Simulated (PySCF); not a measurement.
# C₅H₂F₄O₂: runs on many settings

Aim: see how C₅H₂F₄O₂ (`Fc1occc1OC(F)(F)F`) answers to the choice of functional, basis, grid and SCF options.

Computed with PySCF 2.14.0, with density-fitted response routines of our own, on a single molecule, in the gas phase or a continuum. Atoms count from 0, in the outputs and in this text.

### 1 The molecule as given

13 atoms, charge 0, multiplicity 1; geometry from: GFN2-xTB.

Bonds of the start (Å): F0–C1 1.32, C1–O2 1.33, O2–C3 1.35, C3–C4 1.36, C4–C5 1.42, C5–O6 1.39, O6–C7 1.32, C7–F8 1.32, C7–F9 1.34, C7–F10 1.34, C5–C1 1.37, C3–H11 1.07, C4–H12 1.07.

### 2 NMR shieldings: OLYP/pcseg-1 in acetonitrile

Job settings and geometry (Å):

```
{"job": {"kind": "nmr", "xc": "OLYP", "basis": "pcseg-1", "solvent": "acetonitrile", "pop": true, "grid": 4, "scf": {"guess": "atom"}}, "charge": 0, "multiplicity": 1}
F     -1.131180     2.598671     0.714531
C     -1.137316     1.327083     0.360472
O     -2.320829     0.751499     0.154641
C     -2.076155    -0.526844    -0.187383
C     -0.740030    -0.780763    -0.201034
C     -0.115776     0.443611     0.161050
O      1.229294     0.760774     0.308027
C      2.109303    -0.167860    -0.030109
F      3.330706     0.318653     0.118216
F      2.033828    -1.282573     0.716512
F      1.997377    -0.583135    -1.302448
H     -2.922018    -1.149852    -0.394274
H     -0.261592    -1.708778    -0.435929
```

With the program's defaults for keys left out, this is: GIAO OLYP/pcseg-1 NMR shielding, non-relativistic, IEF-PCM acetonitrile.

Started as:

```bash
$ OMP_NUM_THREADS=1 python probes_run.py task.json out
```

The driver reads the jobs from task.json and runs them one after another.

The log of the run:

```text
final grid: 346320 points
cycle   1  E = -740.8066971441  dE =  3.113e+00  |g| = 1.278e+00  |ddm| = 4.529e+00
cycle   2  E = -740.4474198245  dE =  3.593e-01  |g| = 1.841e+00  |ddm| = 2.611e+00
cycle   3  E = -741.1371848416  dE = -6.898e-01  |g| = 3.015e-01  |ddm| = 1.747e+00
cycle   4  E = -741.1564147578  dE = -1.923e-02  |g| = 1.017e-01  |ddm| = 4.253e-01
cycle   5  E = -741.1585098140  dE = -2.095e-03  |g| = 4.439e-02  |ddm| = 1.386e-01
cycle   6  E = -741.1589222175  dE = -4.124e-04  |g| = 1.076e-02  |ddm| = 4.225e-02
cycle   7  E = -741.1589395409  dE = -1.732e-05  |g| = 4.797e-03  |ddm| = 1.113e-02
cycle   8  E = -741.1589438892  dE = -4.348e-06  |g| = 1.414e-03  |ddm| = 4.803e-03
cycle   9  E = -741.1589442983  dE = -4.092e-07  |g| = 3.504e-04  |ddm| = 1.604e-03
cycle  10  E = -741.1589443210  dE = -2.265e-08  |g| = 1.865e-04  |ddm| = 4.785e-04
cycle  11  E = -741.1589443285  dE = -7.515e-09  |g| = 4.393e-05  |ddm| = 1.904e-04
cycle  12  E = -741.1589443290  dE = -4.572e-10  |g| = 9.283e-06  |ddm| = 4.819e-05
converged SCF energy = -741.1589443290

GIAO shielding tensors (ppm)
atom      isotropic    diamagn.    paramagn.     s11        s22        s33       span
  0 F      302.998     471.480    -168.483    234.464    308.374    366.155    131.692
  1 C       45.523     251.329    -205.806     15.450     49.806     71.314     55.864
  2 O       84.355     400.361    -316.006    -22.696     40.620    235.140    257.836
  3 C       66.994     251.688    -184.694      0.916     74.452    125.615    124.699
  4 C       86.221     253.761    -167.540     14.130     81.844    162.688    148.558
  5 C       73.587     255.346    -181.759     48.091     61.960    110.710     62.619
  6 O      208.747     400.681    -191.934    175.006    218.396    232.840     57.834
  7 C       60.989     236.732    -175.743     55.528     58.456     68.983     13.454
  8 F      251.318     467.412    -216.094    192.112    209.345    352.498    160.386
  9 F      245.368     475.195    -229.827    166.912    216.017    353.173    186.261
 10 F      247.782     475.282    -227.499    169.135    219.133    355.079    185.944
 11 H       24.813      29.675      -4.862     21.433     25.192     27.814      6.381
 12 H       25.032      32.358      -7.326     21.874     24.498     28.723      6.849
```

Wall time 48 s (1 thread of Intel Xeon Platinum 8488C, shared host); peak memory 0.8 GiB.

No reference compound was run at this level, so shieldings alone are listed. Atoms listed in one row are averaged.

```csv
atoms,environment,σ (ppm)
C1,aromatic carbon bearing fluorine,45.5
C7,CF3 carbon,61.0
C3,aromatic CH next to the ring oxygen,67.0
C5,aromatic carbon bearing oxygen,73.6
C4,aromatic CH,86.2
H11,hydrogen on an aromatic CH next to the ring oxygen,24.81
H12,hydrogen on an aromatic CH,25.03
"F8, F9, F10",fluorine of an OCF3 group,248.2
F0,aryl fluorine,303.0
O2,aromatic ring oxygen,84.4
O6,ether oxygen,208.7
```

Charges from the same density, by scheme (e):

```csv
atoms,Mulliken,IAO,Hirshfeld,ESP fit
F0,-0.23,-0.21,-0.05,-0.14
C1,0.60,0.40,0.12,0.34
O2,-0.37,-0.21,-0.05,-0.17
C3,0.24,0.00,0.02,-0.04
C4,-0.11,-0.24,-0.10,-0.42
C5,0.00,0.06,0.01,0.15
O6,-0.48,-0.29,-0.11,-0.31
C7,0.98,0.92,0.30,0.69
"F8, F9, F10",-0.26,-0.27,-0.09,-0.19
```

Mayer bond orders: F0–C1 1.03, C1–O2 1.09, O2–C3 1.04, C3–C4 1.58, C4–C5 1.23, C5–O6 0.88, O6–C7 1.09, C7–F8 1.07, C7–F9 0.99, C7–F10 0.99, C5–C1 1.52.

Ring of atoms C1, O2, C3, C4, C5: NICS(0) -14.4, NICS(1) -9.0, NICS(1)zz -21.5 ppm (means of both faces).

### 3 Spin-spin couplings: B97-2/6-311G**

Settings changed since step 2:

```diff
@@ -1,2 +1,2 @@
-{"job": {"kind": "nmr", "xc": "OLYP", "basis": "pcseg-1", "solvent": "acetonitrile", "pop": true, "grid": 4, "scf": {"guess": "atom"}}, "charge": 0, "multiplicity": 1}
+{"job": {"kind": "j", "xc": "B97-2", "basis": "6-311G**", "grid": 3, "scf": {"damp": 0.1}}, "charge": 0, "multiplicity": 1}
 F     -1.131180     2.598671     0.714531
```

Method: B97-2/6-311G** indirect spin-spin coupling, non-relativistic, gas phase.

The log of the run:

```text
damping 0.10 in the first 6 cycles
final grid: 175424 points
cycle   1  E = -741.2285344168  dE =  2.548e+00  |g| = 1.219e+00  |ddm| = 3.582e+00
cycle   2  E = -741.1421520424  dE =  8.638e-02  |g| = 1.462e+00  |ddm| = 1.479e+00
cycle   3  E = -741.0423697866  dE =  9.978e-02  |g| = 1.651e+00  |ddm| = 1.659e+00
cycle   4  E = -740.7387898855  dE =  3.036e-01  |g| = 2.137e+00  |ddm| = 2.095e+00
cycle   5  E = -740.3314593510  dE =  4.073e-01  |g| = 2.570e+00  |ddm| = 2.645e+00
cycle   6  E = -736.6222676345  dE =  3.709e+00  |g| = 5.010e+00  |ddm| = 5.043e+00
cycle   7  E = -717.5968867885  dE =  1.903e+01  |g| = 8.743e+00  |ddm| = 1.868e+01
cycle   8  E = -740.2696663238  dE = -2.267e+01  |g| = 2.327e+00  |ddm| = 1.830e+01
cycle   9  E = -741.0449339602  dE = -7.753e-01  |g| = 1.402e+00  |ddm| = 2.736e+00
cycle  10  E = -741.4584101722  dE = -4.135e-01  |g| = 2.120e-01  |ddm| = 9.350e-01
cycle  11  E = -741.4620726321  dE = -3.662e-03  |g| = 1.852e-01  |ddm| = 2.892e-01
cycle  12  E = -741.4691412994  dE = -7.069e-03  |g| = 3.740e-02  |ddm| = 1.439e-01
cycle  13  E = -741.4694232349  dE = -2.819e-04  |g| = 1.127e-02  |ddm| = 3.189e-02
cycle  14  E = -741.4694445326  dE = -2.130e-05  |g| = 3.652e-03  |ddm| = 9.427e-03
cycle  15  E = -741.4694465310  dE = -1.998e-06  |g| = 7.943e-04  |ddm| = 2.912e-03
cycle  16  E = -741.4694466397  dE = -1.087e-07  |g| = 2.242e-04  |ddm| = 5.845e-04
cycle  17  E = -741.4694466477  dE = -7.930e-09  |g| = 1.179e-04  |ddm| = 1.947e-04
cycle  18  E = -741.4694466501  dE = -2.453e-09  |g| = 4.077e-05  |ddm| = 9.180e-05
cycle  19  E = -741.4694466504  dE = -2.879e-10  |g| = 7.101e-06  |ddm| = 3.173e-05
converged SCF energy = -741.4694466504

Indirect spin-spin couplings (Hz)
  i      j    bonds     total        FC       PSO       DSO        SD
  0 F    1 C    1   -351.001  -336.523   -13.753     1.191    -1.917
  0 F    2 O    2     -0.135   -17.391    17.601     0.042    -0.388
  0 F    3 C    3      0.061     3.804    -7.903    -0.481     4.641
  0 F    4 C    3     -3.954     0.223    -1.605    -0.379    -2.193
  0 F    5 C    2      1.285    18.753   -23.932    -0.055     6.519
  0 F    6 O    3      0.649     1.972     0.387    -0.086    -1.624
  0 F    9 F    5      0.385     0.087     1.084    -0.756    -0.031
  0 F   10 F    5      0.509     0.011     1.124    -0.675     0.049
  0 F   11 H    4     -1.657     0.222    -0.333    -1.783     0.238
  0 F   12 H    4      1.184     2.361     0.381    -1.650     0.092
  1 C    8 F    4      1.198     0.128     0.822    -0.194     0.443
  1 C    9 F    4      0.463     0.704    -0.052    -0.120    -0.069
  1 C   11 H    3      8.189     8.171     0.595    -0.577         -
  1 C   12 H    3      7.625     7.710     0.314    -0.400         -
  2 O    8 F    5     -0.465     0.086    -0.514     0.151    -0.189
  2 O   10 F    5      0.178     0.083    -0.129     0.096     0.128
  2 O   11 H    2    -17.470   -18.343     0.735     0.138         -
  2 O   12 H    3     -1.584    -1.931     0.049     0.298         -
  3 C    8 F    5      1.246     1.155     0.346    -0.286     0.031
  3 C    9 F    5      1.507     1.562     0.067    -0.094    -0.028
  3 C   10 F    5      1.352     1.460     0.033    -0.080    -0.061
  3 C   11 H    1    192.796   191.873    -0.165     1.088         -
  3 C   12 H    2      5.516     6.801    -1.001    -0.284         -
  4 C    8 F    4      1.352     1.531     0.064    -0.286     0.043
  4 C    9 F    4      3.810     3.808    -0.116     0.296    -0.177
  4 C   10 F    4      3.451     3.534    -0.246     0.298    -0.134
  4 C   11 H    2      9.806    10.867    -0.633    -0.428         -
  4 C   12 H    1    163.816   162.513     0.111     1.192         -
  5 C    8 F    3      3.996     3.680    -0.038    -0.348     0.702
  5 C    9 F    3     -0.972    -0.698    -0.389     0.195    -0.080
  5 C   10 F    3      0.029     0.387    -0.508     0.234    -0.084
  5 C   11 H    3      6.228     6.331     0.357    -0.460         -
  5 C   12 H    2     -0.670    -0.093    -0.523    -0.055         -
  6 O    8 F    2    -39.883   -46.395     7.189    -0.076    -0.602
  6 O    9 F    2      4.733     0.843     7.473    -0.023    -3.560
  6 O   10 F    2      7.530     2.427     8.546    -0.022    -3.421
  6 O   11 H    4      0.169     0.050    -0.073     0.191         -
  6 O   12 H    3     -0.545    -0.653     0.085     0.023         -
  7 C    8 F    1   -314.872  -284.247   -37.870     1.682     5.563
  7 C    9 F    1   -319.755  -294.115   -33.739     1.716     6.382
  7 C   10 F    1   -322.230  -296.432   -33.923     1.720     6.405
  8 F    9 F    2    -10.665    22.901   -71.744    -0.134    38.312
  8 F   10 F    2    -10.376    20.231   -68.592    -0.135    38.120
  9 F   10 F    2    -28.916    38.703  -107.456     0.072    39.766
  9 F   11 H    6     -0.508    -0.376     0.455    -0.576    -0.011
  9 F   12 H    5      5.161     5.116    -1.865     1.812     0.099
 10 F   11 H    6     -0.602    -0.459     0.442    -0.564    -0.021
 10 F   12 H    5      4.393     4.274    -1.541     1.626     0.034
 11 H   12 H    3      2.251     2.494     0.625    -0.868         -
```

It took 65 s on 1 thread of Intel Xeon Platinum 8488C, shared host; peak memory 1 GiB.

The basis is not made for couplings: without tight functions at the nuclei these values are rough.

Beyond four bonds or across contacts, the largest of 1 Hz or more: F9–H12 5.2 Hz, F10–H12 4.4 Hz, C3–F9 1.5 Hz, C3–F10 1.4 Hz.

Couplings of 1 Hz or more over one to four bonds, nine at most for each number, with means over like pairs (isotopes 13C, 19F, 1H, 17O):

```csv
pair,bonds,J (Hz),Fermi contact (Hz),dihedral (°)
F0–C1,1,-351.0,-336.5,–
C7–F8,1,-319.0,-291.6,–
C3–H11,1,192.8,191.9,–
C4–H12,1,163.8,162.5,–
O2–H11,2,-17.5,-18.3,–
F8–F9,2,-16.7,27.3,–
C4–H11,2,9.8,10.9,–
O6–F8,2,-9.2,-14.4,–
C3–H12,2,5.5,6.8,–
F0–C5,2,1.3,18.8,–
C1–H11,3,8.2,8.2,-180
C1–H12,3,7.6,7.7,180
C5–H11,3,6.2,6.3,180
F0–C4,3,-4.0,0.2,180
H11–H12,3,2.3,2.5,0
O2–H12,3,-1.6,-1.9,180
C5–F8,3,1.0,1.1,–
C4–F8,4,2.9,3.0,–
F0–H11,4,-1.7,0.2,–
F0–H12,4,1.2,2.4,–
```

Means hide unlike values in this fixed geometry: F8–F9 from -28.9 to -10.4 Hz; O6–F8 from -39.9 to 7.5 Hz; C5–F8 from -1.0 to 4.0 Hz. They hold only if the pairs exchange fast.

The spin-dipole term was solved for some atoms only; pairs without it lack that part.

The response was solved for the nuclei of F, H alone, so couplings that need other nuclei can be missing.

Quadrupole couplings from the field gradients of the same density:

```csv
atom,isotope,eQq/h (MHz),η
O6,17O,-11.8,0.77
O2,17O,-8.799,0.19
```

(Continued in part 2 of 2.)
